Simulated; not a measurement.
**H in 1s1: an all-electron calculation**

Wanted: eigenvalues, radial structure and energy terms of neutral hydrogen.

The numbers are computed with a radial shooting solver on a logarithmic mesh, Libxc functionals (Dirac Kohn-Sham, AM05, spin-unpolarised, spherical densities, finite nucleus), except any that are marked as measured or tabulated.

## 1. Starting point

| Item | Value |
| --- | --- |
| element | hydrogen (Z = 1) |
| charge | 0 |
| electrons | 1 |
| configuration | 1s1 |
| nuclear rms radius | 0.8783 fm |

Outer shells as boxes (Hund's rule):

H
```
1s [↑ ]
```

In the logs a row gives level, spin channel, occupation and eigenvalue; Etot, Ekin, Encl (electron-nucleus), Eh (Hartree) and Exc are energies, all in hartree; err is the last residual, it the number of iterations.

## 2. Self-consistent calculation

Settings of this run:

```text
Z 1
configuration 1s1
relativity Dirac
functional am05,am05
spin unpolarised
j_filling energy
nucleus finite rms 0.8783 fm
c 137.035999084
```

Started as:

```console
> python run_ks.py task.json out
```

The same process makes all the runs of this session.

Standard output:

```text
1s1/2   1   1.0000          -0.23260297
Etot -0.45235315584424374
Ekin 0.43433594044234025
Encl -0.9310983924083209
Eh 0.28615252275402453
Exc -0.2417432266322876
err 1.0470499110748782e-09
it 15
```

Residual by iteration: 2.9e-01, 2.0e-01, 3.8e-03, 4.9e-03, 5.5e-05, 1.4e-05, 1.3e-05, 1.3e-05, 4.3e-06, 6.9e-06, 7.7e-07, 1.6e-07, 1.2e-08, 1.1e-09, 1.1e-09.

## 3. Orbitals and density

From the orbitals of this run (lengths in bohr):

| level | occupation | energy (eV) | <r> | outermost maximum (interpolated) | 90 % within | nodes |
| --- | --- | --- | --- | --- | --- | --- |
| 1s1/2 | 1 | -6.329 | 1.655 | 1.05 | 2.99 | 0 |

Radial density 4πr²ρ:

```csv
r (bohr),4πr²ρ (e/bohr)
0.0502,0.008015
0.0633,0.01242
0.0799,0.01910
0.101,0.02914
0.127,0.04396
0.160,0.06542
0.202,0.09568
0.255,0.1369
0.321,0.1906
0.405,0.2565
0.511,0.3307
0.650,0.4067
0.819,0.4646
1.03,0.4892
1.30,0.4661
1.64,0.3927
2.07,0.2846
2.61,0.1716
3.30,0.08268
4.16,0.03030
5.24,0.007934
6.61,0.001371
```

Radial Coulomb (F) and exchange (G) integrals, eV:

```csv
integral,shells,value
F0,"1s1/2, 1s1/2",15.573
```

X-ray form factor f at sin θ/λ (1/Å): 0.05: 0.93, 0.15: 0.59, 0.25: 0.31, 0.4: 0.11, 0.6: 0.03, 1: 0.01, 1.5: 0.00.

## 4. Summary of results

```
                        quantity                   value
                    total energy        -0.45235 hartree
exchange-correlation share of it                 53.44 %
                            −T/E                  0.9602
          highest occupied level        1s1/2, -6.329 eV
    most extended occupied level  1s1/2, <r> = 1.65 bohr
 radius at density 0.001 e/bohr³               3.01 bohr
    maxima of the radial density                       1
         ionisation energy, NIST      13.598 (theory) eV
```

1 principal shells are occupied and 1 maxima appear in the radial density. The top level binds by 6.329 eV, 47 % of the NIST ionisation energy of 13.598 eV; the potential of a semilocal functional falls off too fast, so its top eigenvalue is too shallow. Spin polarisation and multiplet splitting are left out.

The run behind this took 0.03 s on one thread (processor not recorded).
